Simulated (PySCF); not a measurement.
# C5H2F2: core binding energies at several levels of theory

How much do the core binding energies of C5H2F2 (`C#C[C@]1(F)C=C1F`) depend on the level of theory, and what does each level cost?

Computed with PySCF 2.14.0, with density-fitted response routines of our own, on a single molecule in the gas phase. Atoms count from 0, in the outputs and in this text.

### Step 1. The molecule as given

9 atoms, charge 0, multiplicity 1; geometry from: PBE0-D3(BJ)/def2-SVP.

Bonds of the start (Å): C0–C1 1.21, C1–C2 1.45, C2–F3 1.37, C2–C4 1.51, C4–C5 1.30, C5–F6 1.30, C5–C2 1.45, C0–H7 1.07, C4–H8 1.09.

### Step 2. X-ray photoelectron lines: SCAN, X2C

What the job is given:

```
{"job": {"kind": "xps"}, "charge": 0, "multiplicity": 1}
C      2.179120     0.796702    -0.128272
C      1.113425     0.234691    -0.239691
C     -0.174367    -0.424699    -0.347662
F     -0.150053    -1.363813    -1.346791
C     -1.476287     0.288730    -0.086845
C     -1.093526    -0.616864     0.760823
F     -1.322398    -1.275248     1.855674
H      3.126764     1.294665    -0.034218
H     -2.150875     1.050176    -0.467613
```

Level: delta-SCF UKS SCAN, pcX-2 on the ionised atom, pcseg-1 elsewhere, spin-free X2C.

Launch:

```
> OMP_NUM_THREADS=1 python probes_run.py task.json out
```

The driver reads the jobs from task.json and runs them one after another.

Standard output:

```text
ground state, core basis on atom 0 (C), 139 functions
  cycle   1  E = -391.19471287  |g| = 6.39e-01
  cycle   2  E = -391.08850328  |g| = 9.96e-01
  cycle   3  E = -391.26329237  |g| = 2.11e-01
  cycle   4  E = -391.27202193  |g| = 9.75e-02
  cycle   5  E = -391.27415940  |g| = 3.71e-02
  cycle   6  E = -391.27447608  |g| = 9.02e-03
  cycle   7  E = -391.27449059  |g| = 4.42e-03
  cycle   8  E = -391.27449510  |g| = 1.47e-03
  cycle   9  E = -391.27449679  |g| = 3.14e-04
  E(ground) = -391.27738750 Eh
hole in C 1s of atom 0
  cycle   1  E = -380.01327766  |g| = 1.50e+00
  cycle   2  E = -377.37666526  |g| = 2.48e+00
  cycle   3  E = -380.34148745  |g| = 6.53e-01
  cycle   4  E = -380.47423745  |g| = 4.98e-01
  cycle   5  E = -380.54731936  |g| = 2.94e-01
  cycle   6  E = -380.58785143  |g| = 4.03e-02
  cycle   7  E = -380.58861740  |g| = 2.76e-02
  cycle   8  E = -380.58902220  |g| = 1.15e-02
  cycle   9  E = -380.58925729  |g| = 7.74e-03
  cycle  10  E = -380.58934943  |g| = 7.40e-03
  cycle  11  E = -380.58941991  |g| = 2.41e-03
  cycle  12  E = -380.58942700  |g| = 2.14e-03
  cycle  13  E = -380.58942914  |g| = 6.92e-04
  cycle  14  E = -380.58942921  |g| = 2.55e-04
  E(ion) = -380.59197793 Eh   <S^2> = 0.8419   hole on atom = 1.000   binding energy = 290.765 eV
ground state, core basis on atom 1 (C), 139 functions
  cycle   1  E = -391.27517986  |g| = 6.49e-02
  cycle   2  E = -391.27331414  |g| = 9.02e-02
  cycle   3  E = -391.27481561  |g| = 4.98e-02
  cycle   4  E = -391.27544560  |g| = 1.00e-02
  cycle   5  E = -391.27546744  |g| = 1.41e-03
  cycle   6  E = -391.27546723  |g| = 4.50e-04
  E(ground) = -391.27878744 Eh
hole in C 1s of atom 1
  cycle   1  E = -380.00893617  |g| = 1.51e+00
  cycle   2  E = -378.85283382  |g| = 2.09e+00
  cycle   3  E = -380.31086066  |g| = 7.76e-01
  cycle   4  E = -380.49881889  |g| = 3.71e-01
  cycle   5  E = -380.55829518  |g| = 1.57e-01
  cycle   6  E = -380.57419042  |g| = 3.75e-02
  cycle   7  E = -380.57512575  |g| = 1.89e-02
  cycle   8  E = -380.57556660  |g| = 1.13e-02
  cycle   9  E = -380.57585255  |g| = 9.43e-03
  cycle  10  E = -380.57601282  |g| = 6.29e-03
  cycle  11  E = -380.57607770  |g| = 3.27e-03
  cycle  12  E = -380.57608437  |g| = 2.80e-03
  cycle  13  E = -380.57608753  |g| = 5.32e-04
  cycle  14  E = -380.57608827  |g| = 1.31e-04
  E(ion) = -380.57853235 Eh   <S^2> = 0.8687   hole on atom = 1.000   binding energy = 291.169 eV
ground state, core basis on atom 2 (C), 139 functions
  cycle   1  E = -391.27867147  |g| = 6.18e-02
  cycle   2  E = -391.27771141  |g| = 6.65e-02
  cycle   3  E = -391.27798216  |g| = 5.69e-02
  cycle   4  E = -391.27882385  |g| = 9.34e-03
  cycle   5  E = -391.27884150  |g| = 1.42e-03
  cycle   6  E = -391.27884120  |g| = 4.29e-04
  E(ground) = -391.28064064 Eh
hole in C 1s of atom 2
  cycle   1  E = -379.89007414  |g| = 1.52e+00
  cycle   2  E = -378.04999283  |g| = 2.50e+00
  cycle   3  E = -380.21488497  |g| = 7.04e-01
  cycle   4  E = -380.28352010  |g| = 5.65e-01
  cycle   5  E = -380.43843359  |g| = 1.53e-01
  cycle   6  E = -380.44767507  |g| = 8.07e-02
  cycle   7  E = -380.45004533  |g| = 1.70e-02
  cycle   8  E = -380.45018195  |g| = 6.74e-03
  cycle   9  E = -380.45021534  |g| = 5.31e-03
  cycle  10  E = -380.45023885  |g| = 2.70e-03
  cycle  11  E = -380.45025879  |g| = 1.77e-03
  cycle  12  E = -380.45026730  |g| = 1.44e-03
  cycle  13  E = -380.45027456  |g| = 1.16e-03
  cycle  14  E = -380.45027740  |g| = 7.85e-04
  cycle  15  E = -380.45027985  |g| = 8.74e-04
  cycle  16  E = -380.45028201  |g| = 3.51e-04
  E(ion) = -380.45295104 Eh   <S^2> = 0.7825   hole on atom = 1.000   binding energy = 294.636 eV
ground state, core basis on atom 3 (F), 139 functions
  cycle   1  E = -391.31514154  |g| = 1.17e-01
  cycle   2  E = -391.31469952  |g| = 6.53e-02
  cycle   3  E = -391.31460280  |g| = 7.07e-02
  cycle   4  E = -391.31532242  |g| = 7.43e-03
  cycle   5  E = -391.31533756  |g| = 1.87e-03
  cycle   6  E = -391.31533735  |g| = 4.05e-04
  E(ground) = -391.32017145 Eh
hole in F 1s of atom 3
  cycle   1  E = -364.96150798  |g| = 2.58e+00
  cycle   2  E = -364.50099502  |g| = 2.34e+00
  cycle   3  E = -365.53663562  |g| = 8.14e-01
  cycle   4  E = -365.60916200  |g| = 6.93e-01
  cycle   5  E = -365.84220584  |g| = 1.99e-01
  cycle   6  E = -365.86252237  |g| = 5.83e-02
  cycle   7  E = -365.86421168  |g| = 1.57e-02
  cycle   8  E = -365.86433171  |g| = 6.07e-03
  cycle   9  E = -365.86434414  |g| = 2.78e-03
  cycle  10  E = -365.86434841  |g| = 9.63e-04
  cycle  11  E = -365.86434903  |g| = 5.76e-04
  cycle  12  E = -365.86434938  |g| = 3.64e-04
  E(ion) = -365.87555921 Eh   <S^2> = 0.7578   hole on atom = 1.000   binding energy = 692.383 eV
ground state, core basis on atom 4 (C), 139 functions
  cycle   1  E = -391.27324576  |g| = 8.89e-02
  cycle   2  E = -391.27144816  |g| = 1.24e-01
  cycle   3  E = -391.27389235  |g| = 2.33e-02
  cycle   4  E = -391.27392375  |g| = 1.73e-02
  cycle   5  E = -391.27400149  |g| = 2.53e-03
  cycle   6  E = -391.27400202  |g| = 1.07e-03
  cycle   7  E = -391.27400196  |g| = 2.52e-04
  E(ground) = -391.27696966 Eh
hole in C 1s of atom 4
  cycle   1  E = -379.97695381  |g| = 1.51e+00
  cycle   2  E = -377.53992028  |g| = 2.49e+00
  cycle   3  E = -380.22137571  |g| = 7.55e-01
  cycle   4  E = -380.40411846  |g| = 5.44e-01
  cycle   5  E = -380.49801228  |g| = 3.27e-01
  cycle   6  E = -380.54774757  |g| = 1.21e-01
  cycle   7  E = -380.55474794  |g| = 2.39e-02
  cycle   8  E = -380.55503439  |g| = 9.63e-03
  cycle   9  E = -380.55508359  |g| = 6.73e-03
  cycle  10  E = -380.55511315  |g| = 2.73e-03
  cycle  11  E = -380.55512540  |g| = 1.52e-03
  cycle  12  E = -380.55513035  |g| = 1.08e-03
  cycle  13  E = -380.55513215  |g| = 5.49e-04
  cycle  14  E = -380.55513241  |g| = 3.41e-04
  E(ion) = -380.55798725 Eh   <S^2> = 0.7918   hole on atom = 1.000   binding energy = 291.678 eV
ground state, core basis on atom 5 (C), 139 functions
  cycle   1  E = -391.27849140  |g| = 5.91e-02
  cycle   2  E = -391.27819015  |g| = 3.99e-02
  cycle   3  E = -391.27798118  |g| = 4.94e-02
  cycle   4  E = -391.27856804  |g| = 5.97e-03
  cycle   5  E = -391.27857790  |g| = 1.54e-03
  cycle   6  E = -391.27857622  |g| = 3.63e-04
  E(ground) = -391.28120878 Eh
hole in C 1s of atom 5
  cycle   1  E = -379.90185051  |g| = 1.52e+00
  cycle   2  E = -373.76636371  |g| = 3.24e+00
  cycle   3  E = -378.40106272  |g| = 2.12e+00
  cycle   4  E = -380.39759401  |g| = 3.90e-01
  cycle   5  E = -380.28663779  |g| = 6.70e-01
  cycle   6  E = -380.46686767  |g| = 1.14e-01
  cycle   7  E = -380.47012638  |g| = 8.16e-02
  cycle   8  E = -380.47279758  |g| = 4.34e-02
  cycle   9  E = -380.47381346  |g| = 9.24e-03
  cycle  10  E = -380.47396719  |g| = 6.46e-03
  cycle  11  E = -380.47407639  |g| = 4.66e-03
  cycle  12  E = -380.47411741  |g| = 2.41e-03
  cycle  13  E = -380.47412419  |g| = 1.26e-03
  cycle  14  E = -380.47412636  |g| = 8.88e-04
  cycle  15  E = -380.47412671  |g| = 4.02e-04
  E(ion) = -380.47722504 Eh   <S^2> = 0.8281   hole on atom = 1.000   binding energy = 293.991 eV
ground state, core basis on atom 6 (F), 139 functions
  cycle   1  E = -391.31569455  |g| = 1.21e-01
  cycle   2  E = -391.31422768  |g| = 1.02e-01
  cycle   3  E = -391.31470030  |g| = 8.38e-02
  cycle   4  E = -391.31603727  |g| = 1.37e-02
  cycle   5  E = -391.31608331  |g| = 8.89e-04
  cycle   6  E = -391.31608242  |g| = 8.12e-04
  cycle   7  E = -391.31608426  |g| = 2.71e-04
  E(ground) = -391.32064949 Eh
hole in F 1s of atom 6
  cycle   1  E = -364.89216141  |g| = 2.58e+00
  cycle   2  E = -363.33398444  |g| = 2.68e+00
  cycle   3  E = -364.85770239  |g| = 1.22e+00
  cycle   4  E = -365.62444962  |g| = 5.89e-01
  cycle   5  E = -365.74680174  |g| = 3.02e-01
  cycle   6  E = -365.78040698  |g| = 1.70e-01
  cycle   7  E = -365.79368980  |g| = 6.12e-02
  cycle   8  E = -365.79580191  |g| = 7.31e-03
  cycle   9  E = -365.79583572  |g| = 2.69e-03
  cycle  10  E = -365.79584700  |g| = 1.81e-03
  cycle  11  E = -365.79585335  |g| = 1.43e-03
  cycle  12  E = -365.79586137  |g| = 1.27e-03
  cycle  13  E = -365.79588099  |g| = 9.02e-04
  cycle  14  E = -365.79588915  |g| = 6.85e-04
  cycle  15  E = -365.79589101  |g| = 5.00e-04
  cycle  16  E = -365.79589091  |g| = 3.90e-04
  E(ion) = -365.80618854 Eh   <S^2> = 0.7665   hole on atom = 1.000   binding energy = 694.284 eV
```

It took 35 s on 1 thread of Arm Neoverse V1, shared host; peak memory 0.46 GiB.

Binding energies by hole, beside the orbital energy of the ground state; the difference holds orbital relaxation and, for a density functional, its self-interaction error:

```tsv
hole	stands for	environment	ΔSCF (eV)	−ε (eV)	⟨S²⟩
C1s on C0	C0	terminal alkyne carbon	290.76	274.1	0.842
C1s on C1	C1	alkyne carbon	291.17 (doubtful)	274.2	0.869
C1s on C2	C2	three-membered-ring carbon bearing a halogen	294.64	277.5	0.783
F1s on F3	F3	fluorine on an sp3 carbon	692.38	666.7	0.758
C1s on C4	C4	alkene CH	291.68	275.1	0.792
C1s on C5	C5	fully substituted alkene carbon bonded to F	293.99	277.2	0.828
F1s on F6	F6	vinylic fluorine	694.28	668.6	0.766
```

Doubtful: the ion did not converge, its hole moved, or its ⟨S²⟩ is well above 0.75. Rows just under that mark are hardly safer.

### Step 3. X-ray photoelectron lines: B3LYP, X2C

The job, as its differences from that of step 2:

```diff
@@ -1,2 +1,2 @@
-{"job": {"kind": "xps"}, "charge": 0, "multiplicity": 1}
+{"job": {"kind": "xps", "xc": "B3LYP"}, "charge": 0, "multiplicity": 1}
 C      2.179120     0.796702    -0.128272
```

With the program's defaults for keys left out, this is: delta-SCF UKS B3LYP, pcX-2 on the ionised atom, pcseg-1 elsewhere, spin-free X2C.

Standard output:

```text
ground state, core basis on atom 0 (C), 139 functions
  cycle   1  E = -391.34003965  |g| = 6.50e-01
  cycle   2  E = -391.23755107  |g| = 9.98e-01
  cycle   3  E = -391.41488336  |g| = 1.66e-01
  cycle   4  E = -391.41999121  |g| = 8.81e-02
  cycle   5  E = -391.42177447  |g| = 2.30e-02
  cycle   6  E = -391.42189100  |g| = 5.52e-03
  cycle   7  E = -391.42189592  |g| = 2.57e-03
  cycle   8  E = -391.42189733  |g| = 5.52e-04
  cycle   9  E = -391.42189765  |g| = 8.16e-05
  E(ground) = -391.42169363 Eh
hole in C 1s of atom 0
  cycle   1  E = -380.16412786  |g| = 1.51e+00
  cycle   2  E = -378.62574901  |g| = 2.18e+00
  cycle   3  E = -380.59718020  |g| = 4.78e-01
  cycle   4  E = -380.70025376  |g| = 2.25e-01
  cycle   5  E = -380.72311695  |g| = 1.22e-01
  cycle   6  E = -380.72902185  |g| = 1.98e-02
  cycle   7  E = -380.72924363  |g| = 8.25e-03
  cycle   8  E = -380.72929556  |g| = 6.01e-03
  cycle   9  E = -380.72933269  |g| = 2.22e-03
  cycle  10  E = -380.72934993  |g| = 1.80e-03
  cycle  11  E = -380.72935230  |g| = 4.82e-04
  E(ion) = -380.72911830 Eh   <S^2> = 0.7823   hole on atom = 1.000   binding energy = 290.960 eV
ground state, core basis on atom 1 (C), 139 functions
  cycle   1  E = -391.42278462  |g| = 4.63e-02
  cycle   2  E = -391.42229877  |g| = 4.98e-02
  cycle   3  E = -391.42264725  |g| = 3.22e-02
  cycle   4  E = -391.42290121  |g| = 4.08e-03
  cycle   5  E = -391.42290629  |g| = 3.88e-04
  E(ground) = -391.42270495 Eh
hole in C 1s of atom 1
  cycle   1  E = -380.16125749  |g| = 1.52e+00
  cycle   2  E = -379.20213262  |g| = 2.01e+00
  cycle   3  E = -380.49737812  |g| = 7.09e-01
  cycle   4  E = -380.66938714  |g| = 2.95e-01
  cycle   5  E = -380.71297375  |g| = 7.16e-02
  cycle   6  E = -380.71586225  |g| = 1.80e-02
  cycle   7  E = -380.71604208  |g| = 9.23e-03
  cycle   8  E = -380.71611209  |g| = 4.21e-03
  cycle   9  E = -380.71615685  |g| = 3.36e-03
  cycle  10  E = -380.71617888  |g| = 1.59e-03
  cycle  11  E = -380.71618256  |g| = 5.87e-04
  cycle  12  E = -380.71618333  |g| = 2.07e-04
  E(ion) = -380.71598087 Eh   <S^2> = 0.7859   hole on atom = 1.000   binding energy = 291.345 eV
ground state, core basis on atom 2 (C), 139 functions
  cycle   1  E = -391.42432531  |g| = 4.94e-02
  cycle   2  E = -391.42417913  |g| = 4.12e-02
  cycle   3  E = -391.42442778  |g| = 1.83e-02
  cycle   4  E = -391.42447550  |g| = 6.62e-03
  cycle   5  E = -391.42448558  |g| = 1.55e-03
  cycle   6  E = -391.42448547  |g| = 1.83e-04
  E(ground) = -391.42444756 Eh
hole in C 1s of atom 2
  cycle   1  E = -380.04090441  |g| = 1.52e+00
  cycle   2  E = -378.77180691  |g| = 2.26e+00
  cycle   3  E = -380.45822897  |g| = 5.50e-01
  cycle   4  E = -380.49891060  |g| = 4.37e-01
  cycle   5  E = -380.59087618  |g| = 9.15e-02
  cycle   6  E = -380.59446633  |g| = 3.18e-02
  cycle   7  E = -380.59480050  |g| = 8.14e-03
  cycle   8  E = -380.59482988  |g| = 1.56e-03
  cycle   9  E = -380.59483295  |g| = 8.13e-04
  cycle  10  E = -380.59483378  |g| = 7.16e-04
  cycle  11  E = -380.59483411  |g| = 2.38e-04
  E(ion) = -380.59480517 Eh   <S^2> = 0.7621   hole on atom = 1.000   binding energy = 294.690 eV
ground state, core basis on atom 3 (F), 139 functions
  cycle   1  E = -391.46845902  |g| = 8.63e-02
  cycle   2  E = -391.46806326  |g| = 6.70e-02
  cycle   3  E = -391.46849946  |g| = 3.90e-02
  cycle   4  E = -391.46870678  |g| = 5.36e-03
  cycle   5  E = -391.46871215  |g| = 1.51e-03
  cycle   6  E = -391.46871246  |g| = 3.41e-04
  E(ground) = -391.46878486 Eh
hole in F 1s of atom 3
  cycle   1  E = -365.12615951  |g| = 2.60e+00
  cycle   2  E = -364.86917026  |g| = 2.27e+00
  cycle   3  E = -365.86785779  |g| = 6.10e-01
  cycle   4  E = -365.88759747  |g| = 5.47e-01
  cycle   5  E = -366.02632937  |g| = 1.32e-01
  cycle   6  E = -366.03485371  |g| = 2.94e-02
  cycle   7  E = -366.03525682  |g| = 6.97e-03
  cycle   8  E = -366.03528146  |g| = 2.20e-03
  cycle   9  E = -366.03528444  |g| = 8.14e-04
  cycle  10  E = -366.03528381  |g| = 2.88e-04
  E(ion) = -366.03542488 Eh   <S^2> = 0.7552   hole on atom = 1.000   binding energy = 692.077 eV
ground state, core basis on atom 4 (C), 139 functions
  cycle   1  E = -391.42069871  |g| = 6.14e-02
  cycle   2  E = -391.42010312  |g| = 7.46e-02
  cycle   3  E = -391.42101666  |g| = 1.59e-02
  cycle   4  E = -391.42104197  |g| = 1.01e-02
  cycle   5  E = -391.42106367  |g| = 1.35e-03
  cycle   6  E = -391.42106574  |g| = 4.33e-04
  E(ground) = -391.42085727 Eh
hole in C 1s of atom 4
  cycle   1  E = -380.12765362  |g| = 1.52e+00
  cycle   2  E = -378.71105759  |g| = 2.21e+00
  cycle   3  E = -380.55509979  |g| = 5.27e-01
  cycle   4  E = -380.61133221  |g| = 4.27e-01
  cycle   5  E = -380.68256764  |g| = 1.65e-01
  cycle   6  E = -380.69526807  |g| = 5.04e-02
  cycle   7  E = -380.69632828  |g| = 1.18e-02
  cycle   8  E = -380.69640273  |g| = 3.34e-03
  cycle   9  E = -380.69641760  |g| = 1.97e-03
  cycle  10  E = -380.69642331  |g| = 1.15e-03
  cycle  11  E = -380.69642525  |g| = 4.02e-04
  E(ion) = -380.69617083 Eh   <S^2> = 0.7704   hole on atom = 1.000   binding energy = 291.834 eV
ground state, core basis on atom 5 (C), 139 functions
  cycle   1  E = -391.42542160  |g| = 4.96e-02
  cycle   2  E = -391.42503363  |g| = 5.02e-02
  cycle   3  E = -391.42547965  |g| = 2.23e-02
  cycle   4  E = -391.42558819  |g| = 7.79e-03
  cycle   5  E = -391.42560170  |g| = 1.08e-03
  cycle   6  E = -391.42560108  |g| = 2.79e-04
  E(ground) = -391.42535379 Eh
hole in C 1s of atom 5
  cycle   1  E = -380.05516132  |g| = 1.52e+00
  cycle   2  E = -375.26809611  |g| = 3.20e+00
  cycle   3  E = -380.24171758  |g| = 8.41e-01
  cycle   4  E = -380.56352934  |g| = 3.96e-01
  cycle   5  E = -380.60546583  |g| = 1.74e-01
  cycle   6  E = -380.61495331  |g| = 7.28e-02
  cycle   7  E = -380.61734385  |g| = 1.98e-02
  cycle   8  E = -380.61748929  |g| = 1.20e-02
  cycle   9  E = -380.61756454  |g| = 4.96e-03
  cycle  10  E = -380.61758625  |g| = 2.05e-03
  cycle  11  E = -380.61759538  |g| = 1.32e-03
  cycle  12  E = -380.61759894  |g| = 5.97e-04
  cycle  13  E = -380.61760015  |g| = 3.15e-04
  E(ion) = -380.61735954 Eh   <S^2> = 0.7772   hole on atom = 1.000   binding energy = 294.101 eV
ground state, core basis on atom 6 (F), 139 functions
  cycle   1  E = -391.46852547  |g| = 8.72e-02
  cycle   2  E = -391.46806995  |g| = 7.05e-02
  cycle   3  E = -391.46855500  |g| = 4.00e-02
  cycle   4  E = -391.46878126  |g| = 6.76e-03
  cycle   5  E = -391.46879235  |g| = 7.46e-04
  cycle   6  E = -391.46879428  |g| = 3.20e-04
  E(ground) = -391.46882346 Eh
hole in F 1s of atom 6
  cycle   1  E = -365.05656251  |g| = 2.60e+00
  cycle   2  E = -363.86580939  |g| = 2.62e+00
  cycle   3  E = -365.34970906  |g| = 1.04e+00
  cycle   4  E = -365.82142760  |g| = 5.51e-01
  cycle   5  E = -365.95260257  |g| = 1.57e-01
  cycle   6  E = -365.96050579  |g| = 9.94e-02
  cycle   7  E = -365.96450503  |g| = 4.09e-02
  cycle   8  E = -365.96539020  |g| = 3.52e-03
  cycle   9  E = -365.96539705  |g| = 1.30e-03
  cycle  10  E = -365.96539785  |g| = 4.80e-04
  E(ion) = -365.96536531 Eh   <S^2> = 0.7560   hole on atom = 1.000   binding energy = 693.984 eV
```

It took 41 s on 1 thread of Arm Neoverse V1, shared host; peak memory 0.54 GiB.

The holes in one table. −ε is the ground-state orbital energy:

```tsv
hole	stands for	environment	ΔSCF (eV)	−ε (eV)	⟨S²⟩
C1s on C0	C0	terminal alkyne carbon	290.96	277.4	0.782
C1s on C1	C1	alkyne carbon	291.34	277.5	0.786
C1s on C2	C2	three-membered-ring carbon bearing a halogen	294.69	280.9	0.762
F1s on F3	F3	fluorine on an sp3 carbon	692.08	672.1	0.755
C1s on C4	C4	alkene CH	291.83	278.4	0.770
C1s on C5	C5	fully substituted alkene carbon bonded to F	294.10	280.5	0.777
F1s on F6	F6	vinylic fluorine	693.98	674.0	0.756
```

(Part 1 of 4 ends here.)
